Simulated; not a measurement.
This script for a single point from an input written key by key of CH₉Ge₂NSi, SMILES N=[CH][GeH2][GeH2][SiH3] with the program through its Python package holds a mistake.

Contents of `input.yaml`:
```yaml
crystal:
  periodic: [false, false, false]
  atoms:
    - { symbol: "N", position_ang: [1.3891, 1.7979, 1.0002] }
    - { symbol: C, position_ang: [1.7848, 0.6125, 1.2883] }
    - { symbol: Ge, position_ang: [1.4421, -0.8605, 0.0978] }
    - { symbol: Ge, position_ang: [-0.917, -1.2228, -0.0785] }
    - { symbol: Si, position_ang: [-1.93, 0.6691, -0.9403] }
    - { symbol: H, position_ang: [0.8781, 1.9922, 0.1272] }
    - { symbol: H, position_ang: [2.3289, 0.4365, 2.2095] }
    - { symbol: H, position_ang: [2.111, -2.1402, 0.6608] }
    - { symbol: H, position_ang: [2.0255, -0.5412, -1.3021] }
    - { symbol: H, position_ang: [-1.5001, -1.5274, 1.3249] }
    - { symbol: H, position_ang: [-1.1818, -2.4226, -1.0231] }
    - { symbol: H, position_ang: [-1.7645, 1.7846, 0.0031] }
    - { symbol: H, position_ang: [-3.3626, 0.4077, -1.143] }
    - { symbol: H, position_ang: [-1.3033, 1.0141, -2.2248] }
basis:
  gaussian: { orbitals: def2-SVP }
correlation:
  method: mp2
output:
  forces: true
```

`run_deck.py`:
```python
"""Run CH9Ge2NSi from an input written out key by key."""

import dft as az
import numpy as np


def main() -> None:
    session = az.Session.from_deck("input.yaml")
    rep = session.plan(threads=1).execute().report

    print(f"E = {rep['free_energy_ev']:.6f} eV = {rep['free_energy_ev'] / 27.211386246:.7f} Ha")
    print("converged:", rep.converged, " doubts:", rep["published_state_doubts"] or "none")
    symbols = ["N", "C", "Ge", "Ge", "Si", "H", "H", "H", "H", "H", "H", "H", "H", "H"]
    parts = rep["correlation"]
    for name in ("random_phase", "coupled_cluster", "perturbative"):
        if name in parts:
            print(f"{name:16s} {parts[name]['energy']['hartree']:12.7f} Ha")
    if "second_order" in parts:
        pair = parts["second_order"]
        print(f"MP2 same spin {pair['same_spin']['hartree']:.7f} Ha, opposite spin {pair['opposite_spin']['hartree']:.7f} Ha")

    print("forces (eV/A)")
    for symbol, f in zip(symbols, rep["forces_ev_ang"]):
        print(f"  {symbol:2s} {f[0]:9.4f} {f[1]:9.4f} {f[2]:9.4f}")
    charges = rep["charge_distribution"]
    print("dipole moment", round(4.803205 * float(np.linalg.norm(charges["dipole_moment_e_ang"])), 3), "D")
    print("Mulliken:", [(s, round(q, 3)) for s, q in zip(symbols, charges["mulliken_charges_e"])])


if __name__ == "__main__":
    main()
```

```console
$ python run_deck.py
E = -123467.871256 eV = -4537.3605791 Ha
Traceback (most recent call last):
  File "run_deck.py", line 31, in <module>
    main()
    ~~~~^^
  File "run_deck.py", line 12, in main
    print("converged:", rep.converged, " doubts:", rep["published_state_doubts"] or "none")
                        ^^^^^^^^^^^^^
AttributeError: 'dict' object has no attribute 'converged'
```

Why does it end like this?

The fault: the report is a dict and is read by key. The change:

```diff
--- before
+++ after
@@ -11,3 +11,3 @@
     print(f"E = {rep['free_energy_ev']:.6f} eV = {rep['free_energy_ev'] / 27.211386246:.7f} Ha")
-    print("converged:", rep.converged, " doubts:", rep["published_state_doubts"] or "none")
+    print("converged:", rep["converged"], " doubts:", rep["published_state_doubts"] or "none")
     symbols = ["N", "C", "Ge", "Ge", "Si", "H", "H", "H", "H", "H", "H", "H", "H", "H"]
```

After the fix:

```console
$ python run_deck.py
E = -123467.871256 eV = -4537.3605791 Ha
converged: True  doubts: none
MP2 same spin -0.2267783 Ha, opposite spin -0.6424593 Ha
forces (eV/A)
  N     0.3918    1.0289    1.0994
  C    -0.7658    0.5765   -1.3638
  Ge    0.5618   -1.1823   -0.3933
  Ge   -0.1131   -0.9333    0.3281
  Si   -0.3905    0.3476   -0.1780
  H     0.1843   -0.8564    0.0177
  H     0.2457    0.2094    0.6271
  H    -0.0622    0.2175   -0.2261
  H    -0.1253   -0.0399    0.3301
  H     0.1500   -0.0026   -0.3389
  H     0.0440    0.2304    0.2708
  H     0.0375    0.2403    0.1329
  H    -0.2661    0.0536   -0.0750
  H     0.1080    0.1101   -0.2311
dipole moment 1.247 D
Mulliken: [('N', -0.175), ('C', -0.154), ('Ge', 0.274), ('Ge', 0.073), ('Si', 0.303), ('H', 0.134), ('H', 0.064), ('H', -0.078), ('H', -0.063), ('H', -0.054), ('H', -0.054), ('H', -0.092), ('H', -0.086), ('H', -0.093)]
```

Total energies depend on the basis set; only differences at equal settings carry meaning. The geometry is a force-field or estimated start, not a minimum of this method, and the basis set is short of its limit. It ran for 25 s on 1 thread of Arm Neoverse V1, on a shared host, peak memory 0.57 GiB.

(Lines on the test bed's own set-up are left out of the output.)
